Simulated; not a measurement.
# PaSb (zincblende): the equilibrium volume, part 3 of 3

At what volume is PaSb (zincblende) free of pressure? This structure was made by substitution into a known type, so it needn't be the compound's stable form.

DFT PBE+U (U_eff = 3 eV on Pa 5f), scalar-relativistic, plane waves, PAW. The steps go on from the part before.

## (5) Stepping to 42.826 Å³/atom

input.yaml

```yaml
crystal:
  lattice:
    - [0.0, 3.4986563989, 3.4986563989]
    - [3.4986563989, 0.0, 3.4986563989]
    - [3.4986563989, 3.4986563989, 0.0]
  atoms:
    - { symbol: Pa, position: [0.0, 0.0, 0.0], spin: 1.14 }
    - { symbol: Sb, position: [0.25, 0.25, 0.25] }
basis:
  ecutwfc: 420
  ecutrho_ratio: 4
kpoints:
  mp_grid: { grid: [8, 8, 8] }
hamiltonian:
  xc: pbe
  hubbard:
    sites:
      - { species: Pa, l: f, u_eff: 3.0, starting_ns: start.occupation_matrices }
    ns_hold: { iters: 6 }
scf:
  occupations: { method: gaussian, width: 0.05 }
  lower_state_search: "off"
output:
  forces: true
  stress: true
  eigenvalues: true
  populations: true
  hubbard: { sites: [{ species: Pa, l: f }] }
magnetization:
  spin_polarized: true
```

start.occupation_matrices holds the open shells' occupation matrices from the neighbouring geometry.

What it wrote:

```text
Warning: RAYON_NUM_THREADS=2 ignored (pool sized by the plan → 2); use --threads N
Pa: projections on atomic orbitals take those of the free atom [Xe 4f14 5d10] 5f2 6s2 6p6 6d1 7s2, of charge +0.00 (hamiltonian.pseudopotentials.projection_atoms); the dataset's partial waves leave at most 6.5e-5 of an orbital's norm unspanned inside its sphere
Sb: projections on atomic orbitals take those of the free atom [Kr] 4d10 5s2 5p3, of charge +0.00 (hamiltonian.pseudopotentials.projection_atoms); the dataset's partial waves leave at most 3.6e-6 of an orbital's norm unspanned inside its sphere
hamiltonian.hubbard.sites[].starting_ns: atoms 0 take their starting occupation matrices from start.occupation_matrices, whose run converged (SHA-256 )
band count auto-derived: 24, from the close of a first SCF at 19 (N_el = 28.0; filled up to band 14; 19 by the electrons, moments and atoms)
Engine: dft, x86_64-unknown-linux-gnu
Pseudopotentials: kind: paw
Pseudopotential: Pa, paw, valence charge 13, recommended cutoff 420 eV (normal), Pa.paw
Pseudopotential: Sb, paw, valence charge 15, recommended cutoff 420 eV (normal), Sb.paw
Functional definition: PBE
  parameter kappa = 0.804
  parameter beta = 0.06672455060314922
  exchange = pbe_x(kappa = kappa, mu = beta*pi^2/3)
  correlation = pbe_c(beta = beta)
Crystal: 2 atoms, lattice volume = 85.651 Å³
Basis set: ecut = 420 eV, 1687 PW (Γ), exchange–correlation on 72×72×72 points (8 copies of the dense FFT grid, shifted against one another)
Bands: 19, of which v1, the nominal top of the filled ones, is band 14 counted from 1 (13 counted from 0)
Symmetry: 24 space group operations
Space group: F-43m (ITA 216), of the structure as read, at distance tolerance 4.4e-5 Å
Magnetic group: BNS 216.74 (UNI 1576), of the structure as read, at distance tolerance 4.4e-5 Å
k-points: 29 of 512 (time reversal used)
Non-local potential: Pa, projectors of the file, l = 0: 3, l = 1: 2, l = 2: 2, l = 3: 3
Non-local potential: Sb, projectors of the file, l = 0: 2, l = 1: 2, l = 2: 2, l = 3: 2
PAW form: soft (Blöchl's): semilocal exchange-correlation on the pseudo side does not see the compensation charge
PAW one-centre angular grid: Pa, 590 points (default); XC on 64 Gauss nodes
PAW one-centre angular grid: Sb, 590 points (default); XC on 64 Gauss nodes
Initial density: superposition of atomic densities (chi_scale 0.1, normalization cell)
Starting moments: Σ|m| = 1.14 μB on 1 of 2 sites
Initial wavefunctions: pseudopotential atomic-orbital guess
Functional: x = pbe(κ = 0.804, μ = 0.2195149727645171), c = pbe(β = 0.06672455060314922)
SCF iter   1: F=—  HF=-20130.527700 eV  |F-HF|=—  |Δ(HF+E_count)|=         —  Δρ=2.50e-2 (↑2.50e-2 ↓2.47e-2)  dr2=1.66e0  dr2_m=2.08e-1  M=1.211 μB ∫|m|=1.253 μB  β_m=1.00  ethr=3.10e-3  ⟨swp⟩=5.9  Hψ=5141  notcnv=0
preconditioner: auto → Kerker (q_TF=auto, 2.264 Å⁻¹)  [metal: Δε(μ)=0.053 eV  Ē_g=5.174 eV  σ=0.050 eV  W_gap=0.49  n_scr=14 (ndim 8)  ℏωp=12.7 eV  f_vac=0.001  D(μ)=2.70/eV (n_scr^D=14)]
spin=Collinear: Kerker preconditioning applied to the charge; magnetization (m = ρ↑ − ρ↓) channel mixes plain (no charge-response kernel on spin).
SCF iter   2: F=—  HF=-20130.445239 eV  |F-HF|=—  |Δ(HF+E_count)|=   8.25e-2  Δρ=1.49e-2 (↑1.49e-2 ↓1.33e-2)  dr2=9.23e-1  dr2_m=4.11e-3  M=1.220 μB ∫|m|=1.290 μB  β_m=1.00  ethr=3.10e-3  ⟨swp⟩=2.0  Hψ=1811  notcnv=0  defer=41
preconditioner: auto → none  [insulator: Δε(μ)=0.095 eV  Ē_g=4.959 eV  σ=0.050 eV  W_gap=0.52  n_scr=14 (ndim 8)  ℏωp=12.7 eV  f_vac=0.001  D(μ)=2.23/eV (n_scr^D=14)  ε∞_Penn≈7.5]
SCF iter   3: F=—  HF=-20130.263472 eV  |F-HF|=—  |Δ(HF+E_count)|=   1.82e-1  Δρ=4.23e-3 (↑4.23e-3 ↓2.31e-3)  dr2=3.11e-2  dr2_m=2.58e-3  M=1.276 μB ∫|m|=1.355 μB  β_m=1.00  ethr=3.10e-3  ⟨swp⟩=4.0  Hψ=2998  notcnv=0  defer=30
SCF iter   4: F=—  HF=-20130.302412 eV  |F-HF|=—  |Δ(HF+E_count)|=   3.89e-2  Δρ=1.64e-3 (↑1.64e-3 ↓1.11e-3)  dr2=8.98e-3  dr2_m=1.66e-4  M=1.262 μB ∫|m|=1.347 μB  β_m=0.30  ethr=1.11e-4  ⟨swp⟩=3.3  Hψ=2614  notcnv=0  defer=22
SCF iter   5: F=—  HF=-20130.319845 eV  |F-HF|=—  |Δ(HF+E_count)|=   1.74e-2  Δρ=9.25e-4 (↑9.25e-4 ↓9.17e-4)  dr2=1.44e-3  dr2_m=2.77e-5  M=1.270 μB ∫|m|=1.356 μB  β_m=1.00  ethr=3.21e-5  ⟨swp⟩=3.0  Hψ=1881  notcnv=0  defer=22
SCF iter   6: F=—  HF=-20130.331277 eV  |F-HF|=—  |Δ(HF+E_count)|=   1.14e-2  Δρ=2.90e-4 (↑2.90e-4 ↓2.00e-4)  dr2=2.90e-4  dr2_m=3.21e-6  M=1.269 μB ∫|m|=1.357 μB  β_m=0.30  ethr=5.13e-6  ⟨swp⟩=2.3  Hψ=2311  notcnv=0  defer=22
SCF iter   7: F=—  HF=-20130.335839 eV  |F-HF|=—  |Δ(HF+E_count)|=   4.56e-3  Δρ=2.06e-4 (↑2.06e-4 ↓6.58e-5)  dr2=5.85e-5  dr2_m=8.27e-6  M=1.272 μB ∫|m|=1.359 μB  β_m=1.00  ethr=1.03e-6  ⟨swp⟩=2.1  Hψ=1869  notcnv=0  defer=22
Mixer restart at iter 7: flushing history
SCF iter   8: F=—  HF=-20130.338120 eV  |F-HF|=—  |Δ(HF+E_count)|=         —  Δρ=5.96e-5 (↑5.96e-5 ↓2.53e-5)  dr2=3.70e-6  dr2_m=4.11e-7  M=1.272 μB ∫|m|=1.360 μB  β_m=1.00  ethr=2.09e-7  ⟨swp⟩=2.0  Hψ=1928  notcnv=0  defer=22
SCF iter   9: F=—  HF=-20130.339300 eV  |F-HF|=—  |Δ(HF+E_count)|=   1.18e-3  Δρ=4.42e-5 (↑4.42e-5 ↓1.74e-5)  dr2=1.37e-6  dr2_m=2.06e-7  M=1.272 μB ∫|m|=1.360 μB  β_m=0.30  ethr=1.32e-8  ⟨swp⟩=2.2  Hψ=1905  notcnv=0  defer=22
Mixer restart at iter 9: flushing history
spin-set hold released at iteration 9 (site moments contracting): the magnetisation degrees of freedom join the quasi-Newton model from the next iteration; the mixer history was flushed
SCF iter  10: F=—  HF=-20130.339890 eV  |F-HF|=—  |Δ(HF+E_count)|=   5.90e-4  Δρ=4.00e-5 (↑4.00e-5 ↓1.21e-5)  dr2=8.52e-7  dr2_m=2.59e-7  M=1.272 μB ∫|m|=1.360 μB  β_m=0.65  ethr=4.91e-9  ⟨swp⟩=2.4  Hψ=1928  notcnv=0  defer=22
SCF iter  11: F=—  HF=-20130.340476 eV  |F-HF|=—  |Δ(HF+E_count)|=   5.86e-4  Δρ=1.01e-5 (↑1.01e-5 ↓7.52e-6)  dr2=3.99e-8  dr2_m=5.22e-8  M=1.272 μB ∫|m|=1.360 μB  β_m=0.78  ethr=3.57e-10  ⟨swp⟩=7.4  Hψ=7104  notcnv=0
SCF iter  12: F=-20130.340476 eV  HF=-20130.340476 eV  |F-HF|=1.09e-8  |Δ(HF+E_count)|=   1.33e-7  Δρ=3.47e-6 (↑3.47e-6 ↓2.49e-6)  dr2=9.33e-9  dr2_m=5.83e-9  M=1.272 μB ∫|m|=1.359 μB  ethr=1.42e-10  ⟨swp⟩=2.2  Hψ=3975  notcnv=0
SCF 1, on 19 bands, converged in 12 iterations: F = -20130.340476 eV; the run's SCF on all bands comes behind
The result of the SCF on 19 bands, without a stress, told ahead of the SCF on all bands, whose result is the run's:
SCF converged after 12 iterations
Magnetization: 1.2719 μB (14.6359 up, 13.3641 down)
Absolute magnetization: 1.3486 μB (∫|ρ↑−ρ↓|, with the PAW one-centre terms)
Spin contamination: 0.0055 ħ² per cell (⟨S²⟩ above its minimum at these occupations)
Per-site moments (μB) at R_I (Å): [(1.0275129517631576, 1.2498441947311578), (-0.022736334814782357, 1.2498441947311578)]
Free energy (F): -20130.340476 eV
Harris-Foulkes:  -20130.340476 eV  (|F-HF|=1.09e-8)
Internal energy: -20130.338035 eV  (E = F + TS)
E sigma→0 (E₀):  -20130.339255 eV
Entropy (-TS):   -0.002441 eV (-1.221 meV/atom)
Fermi energy:    8.766278 eV
--- Per-component energies (eV) ---
  E_band       = -285.465133
  E_kinetic    = 449.511399
  E_local      = -2673.732991  (includes V_loc(G=0)·N_el)
  E_nonlocal   = 554.926896
  E_hartree    = 1126.925997
  E_xc         = -369.822248
  E_vxc        = -269.511442  (∫ρ·V_xc dr)
  E_hubbard    = 0.519917  (on-site DFT+U / exact-exchange correction)
  E_vhub       = -0.934848  (the Hubbard potential's part of the band-sum identity)
  E_paw        = -17038.144608  (= ΣΔE_a)
  E_vpaw       = -599.571428  (= ΣTr[D̂ρ^β])
  E_aug_tail   = 0.000002  (compensation charges beyond the density's cutoff)
  E_ewald      = -2180.522399
  E_smearing   = -0.002441  (= −TS)
  E_closure    = 0.000000  (closes the sum)
  Σ components = -20130.340476   (vs F -20130.340476, Δ=0.00e0)
--- Specified on-site occupations, and those of the state reported ---
  electrons in the specified blocks: 1.3144 specified, 1.3165 found
  site 0 (l=f) ↑: largest change of an orbital's occupation 0.0008; electrons 1.1681 specified, 1.1671 found; spectral distance 0.0015
  site 0 (l=f) ↓: largest change of an orbital's occupation 0.0007; electrons 0.1463 specified, 0.1494 found; spectral distance 0.0013
--- Forces (eV/Å), atoms counted from 1 ---
  atom   1  Pa     0.00000000     0.00000000     0.00000000
  atom   2  Sb    -0.00000000     0.00000000     0.00000000
  max |Σ_I F_I| component: 3.24e-17 eV/Å
--- Band table (eV; the first three rows and the last of 58) ---
  k-point 0 ↑: bands = ["-35.1301", "-19.8597", "-19.8597", "-19.8597", "-19.8257", "-19.8257", "-11.4261", "-11.4261", "-11.4261", "-1.1768", "5.8275", "5.8275", "5.8275", "5.8570", "9.1648", "9.1648", "9.1648", "9.4422", "9.4422"]
  k-point 1 ↑: bands = ["-35.1298", "-19.8594", "-19.8594", "-19.8583", "-19.8257", "-19.8257", "-11.4492", "-11.4294", "-11.4294", "-1.0735", "5.6478", "5.8936", "5.8936", "5.9174", "9.1315", "9.1315", "9.1496", "9.3619", "9.3619"]
  k-point 2 ↑: bands = ["-35.1293", "-19.8586", "-19.8586", "-19.8548", "-19.8256", "-19.8256", "-11.5042", "-11.4373", "-11.4373", "-0.8212", "5.4374", "5.9706", "6.0447", "6.0447", "9.0827", "9.0827", "9.1157", "9.3100", "9.3100"]
  k-point 28 ↓: bands = ["-34.5575", "-19.8611", "-19.8604", "-19.8532", "-19.8324", "-19.8314", "-11.0870", "-11.0094", "-10.9924", "-0.1603", "5.6749", "5.9493", "7.1854", "8.5008", "9.3583", "9.6085", "9.6926", "9.7770", "9.7988"]
Bands: 24, of which v1, the nominal top of the filled ones, is band 14 counted from 1 (13 counted from 0)
Initial density: handed on by an earlier stage of this run
Starting moments: Σ|m| = 1.14 μB on 1 of 2 sites; this step starts from the density that it was given
iter 1 solved again at ethr=3.57e-7 eV; its pass at ethr=3.10e-3 eV (dr2=9.98e-5 eV) is discarded
SCF iter   1: F=—  HF=-20130.340476 eV  |F-HF|=—  |Δ(HF+E_count)|=         —  Δρ=3.57e-6 (↑3.57e-6 ↓2.51e-6)  dr2=1.02e-8  dr2_m=6.14e-9  M=1.272 μB ∫|m|=1.359 μB  β_m=0.30  ethr=3.57e-7  ⟨swp⟩=3.1  Hψ=10440  notcnv=0
eigensolver tolerance schedule: the retry pair's looser diagonalisation over-reported the residual by 9771.28 of it (diagonalisation noise at an unbounded share of the residual, at the tolerance the schedule requests for it); recorded, not acted on — ethr = c·dr2/N_el stays at c = 1.0e-1
preconditioner: auto → Kerker (q_TF=auto, 2.264 Å⁻¹)  [metal: Δε(μ)=0.039 eV  Ē_g=4.891 eV  σ=0.050 eV  W_gap=0.41  n_scr=14 (ndim 8)  ℏωp=12.7 eV  f_vac=0.014  D(μ)=1.95/eV (n_scr^D=14)]
spin=Collinear: Kerker preconditioning applied to the charge; magnetization (m = ρ↑ − ρ↓) channel mixes plain (no charge-response kernel on spin).
iter 2 did not close the SCF: its close was put off for a magnetic moment that had not settled (scf_convergence_deferred on its scf_iter line)
SCF iter   2: F=-20130.340476 eV  HF=-20130.340476 eV  |F-HF|=1.02e-8  |Δ(HF+E_count)|=   1.14e-7  Δρ=2.47e-6 (↑2.47e-6 ↓1.91e-6)  dr2=3.56e-9  dr2_m=3.26e-9  M=1.272 μB ∫|m|=1.359 μB  β_m=0.54  ethr=3.65e-11  ⟨swp⟩=6.4  Hψ=5541  notcnv=0
SCF iter   3: F=-20130.340476 eV  HF=-20130.340476 eV  |F-HF|=2.97e-9  |Δ(HF+E_count)|=   1.46e-8  Δρ=1.04e-6 (↑1.04e-6 ↓8.53e-7)  dr2=4.78e-10  dr2_m=6.32e-10  M=1.272 μB ∫|m|=1.359 μB  ethr=1.27e-11  ⟨swp⟩=1.6  Hψ=3859  notcnv=0
SCF 2 converged in 3 iterations: F = -20130.340476 eV  dr2 = 4.78e-10
SCF converged after 15 iterations (12 of them on 19 bands)
Magnetization: 1.2718 μB (14.6359 up, 13.3641 down)
Absolute magnetization: 1.3485 μB (∫|ρ↑−ρ↓|, with the PAW one-centre terms)
Spin contamination: 0.0055 ħ² per cell (⟨S²⟩ above its minimum at these occupations)
Per-site moments (μB) at R_I (Å): [(1.0274784405861144, 1.2498441947311578), (-0.02273237521043647, 1.2498441947311578)]
Free energy (F): -20130.340476 eV
Harris-Foulkes:  -20130.340476 eV  (|F-HF|=2.97e-9)
Internal energy: -20130.338035 eV  (E = F + TS)
E sigma→0 (E₀):  -20130.339256 eV
Entropy (-TS):   -0.002441 eV (-1.220 meV/atom)
Fermi energy:    8.766312 eV
--- Per-component energies (eV) ---
  E_band       = -285.463346
  E_kinetic    = 449.510890
  E_local      = -2673.728878  (includes V_loc(G=0)·N_el)
  E_nonlocal   = 554.925004
  E_hartree    = 1126.923362
  E_xc         = -369.822214
  E_vxc        = -269.511435  (∫ρ·V_xc dr)
  E_hubbard    = 0.519877  (on-site DFT+U / exact-exchange correction)
  E_vhub       = -0.934931  (the Hubbard potential's part of the band-sum identity)
  E_paw        = -17038.143681  (= ΣΔE_a)
  E_vpaw       = -599.570313  (= ΣTr[D̂ρ^β])
  E_aug_tail   = 0.000002  (compensation charges beyond the density's cutoff)
  E_ewald      = -2180.522399
  E_smearing   = -0.002441  (= −TS)
  E_closure    = 0.000000  (closes the sum)
  Σ components = -20130.340476   (vs F -20130.340476, Δ=0.00e0)
--- Specified on-site occupations, and those of the state reported ---
  electrons in the specified blocks: 1.3144 specified, 1.3165 found
  site 0 (l=f) ↑: largest change of an orbital's occupation 0.0008; electrons 1.1681 specified, 1.1671 found; spectral distance 0.0015
  site 0 (l=f) ↓: largest change of an orbital's occupation 0.0007; electrons 0.1463 specified, 0.1494 found; spectral distance 0.0013
--- Forces (eV/Å), atoms counted from 1 ---
  atom   1  Pa     0.00000000     0.00000000    -0.00000000
  atom   2  Sb    -0.00000000     0.00000000     0.00000000
  max |Σ_I F_I| component: 5.55e-17 eV/Å
--- Stress (GPa, compression-positive) ---
        0.000129       0.000000      -0.000000
       -0.000000       0.000129       0.000000
       -0.000000      -0.000000       0.000129
  P = ⅓ Tr σ = 0.0001 GPa (0.001 kbar)
--- Band table (eV; the first three rows and the last of 58) ---
  k-point 0 ↑: bands = ["-35.1300", "-19.8596", "-19.8596", "-19.8596", "-19.8256", "-19.8256", "-11.4260", "-11.4260", "-11.4260", "-1.1768", "5.8275", "5.8275", "5.8275", "5.8571", "9.1649", "9.1649", "9.1649", "9.4422", "9.4422", "9.4744", "9.4744", "9.4744", "10.0534", "13.8512"]
  k-point 1 ↑: bands = ["-35.1297", "-19.8593", "-19.8593", "-19.8582", "-19.8256", "-19.8256", "-11.4491", "-11.4293", "-11.4293", "-1.0734", "5.6479", "5.8937", "5.8937", "5.9174", "9.1316", "9.1316", "9.1497", "9.3620", "9.3620", "9.4755", "9.5356", "9.5356", "10.4816", "13.2991"]
  k-point 2 ↑: bands = ["-35.1292", "-19.8585", "-19.8585", "-19.8547", "-19.8255", "-19.8255", "-11.5041", "-11.4372", "-11.4372", "-0.8211", "5.4375", "5.9707", "6.0447", "6.0447", "9.0827", "9.0827", "9.1158", "9.3101", "9.3101", "9.4783", "9.6148", "9.6148", "11.3552", "11.8128"]
  k-point 28 ↓: bands = ["-34.5575", "-19.8610", "-19.8603", "-19.8531", "-19.8323", "-19.8313", "-11.0870", "-11.0093", "-10.9923", "-0.1603", "5.6750", "5.9493", "7.1854", "8.5007", "9.3583", "9.6086", "9.6927", "9.7770", "9.7989", "9.9556", "10.0731", "10.0805", "10.6005", "11.4598"]
Occupation matrices written to <dir>
--- Löwdin populations: 2 sites ---
  site symbol       q [e]    m [muB]
     0     Pa     12.9176     1.3289
     1     Sb     15.0003    -0.0658
  spilling = 0.002932 (of n_electrons = 28.000000)
--- Occupation matrices: 1 shell (run DFT+U table (all-electron-ortho-atomic); ε = 1.37e-3) ---
  Pa0 f_5F: site group Td (-43m)
  Pa0 f_5F up     Tr n = 1.1671  λ = 0.025 0.025 0.025 0.038 0.038 0.038 0.980  [3× z3 0.33 (T2 1.00) T2(1.00) | 3× z(x2-y2) 0.33 (T1 1.00) T1(1.00) | xyz 1.00 (A1 1.00) A1(1.00)]
  Pa0 f_5F dn     Tr n = 0.1494  λ = 0.019 0.019 0.019 0.019 0.024 0.024 0.024  [4× z3 0.25 (T2 0.75) T2(0.75) | 3× z(x2-y2) 0.33 (T1 1.00) T1(1.00)]
  specified occupation → Pa0 f_5F up: matrix, ‖Δ‖_F = 0.0015, Tr Δ = +0.0011, displaced = 0.0019, d_λ = 0.0015; orbital distance = 0.0000
  specified occupation → Pa0 f_5F dn: matrix, ‖Δ‖_F = 0.0013, Tr Δ = -0.0031, displaced = 0.0015, d_λ = 0.0013; orbital distance = 0.0000
  Tr n, λ and their labels are of the run-group-symmetrised matrices; stabiliser: 24 of 48 elements of G0×{1,Θ} (closed), max defect 1.1e-15 at τ = 2.9e-4
```

Wall time 21 s (2 threads of an x86-64 CPU, shared host); peak memory 0.53 GiB.

Result: volume 42.826 Å³/atom, pressure 0.00 GPa, a metal on this mesh, moments in the atoms' spheres Pa 1.03 μB.

## (6) The volume search in one table

| step | level | mesh | relaxed | volume (Å³/atom) | pressure (GPa) |
| --- | --- | --- | --- | --- | --- |
| 2 | PBE+U | 4×4×4 | nothing | 43.810 | -1.00 |
| 3 | PBE+U | 8×8×8 | nothing | 43.810 | -1.03 |
| 4 | PBE+U | 8×8×8 | nothing | 43.509 | -0.73 |
| 5 | PBE+U | 8×8×8 | nothing | 42.826 | 0.00 |

How the cell compares, before and after:

| cell as typed | before | after | change |
| --- | --- | --- | --- |
| a (Å) | 4.985 | 4.948 | -0.8 % |
| b (Å) | 4.985 | 4.948 | -0.8 % |
| c (Å) | 4.985 | 4.948 | -0.8 % |
| volume (Å³/atom) | 43.810 | 42.826 | -2.2 % |
| shortest distance (Å) | 3.053 | 3.030 | -0.8 % |
| space group | F-43m | F-43m | same |

## (7) Results

What follows sums up all 3 parts. Changes of volume or cell count from the first structure of part 1.

| quantity | value |
| --- | --- |
| volume | 42.826 Å³/atom |
| pressure | 0.00 GPa |
| conventional cell | a = 6.997 Å, b = 6.997 Å, c = 6.997 Å, α = 90.00°, β = 90.00°, γ = 90.00° |
| gap on the mesh | none (metal) |
| spin moments in spheres | Pa 1.03 μB |

In words: Over the 4 runs shown the cell moved from 43.81 to 42.83 Å³/atom, a change of -2.2 %, where the pressure is zero within 0.01 GPa. Spin–orbit coupling is left out, though the cell holds Pa; in elements this heavy it can shift levels and gaps by tenths of an eV.
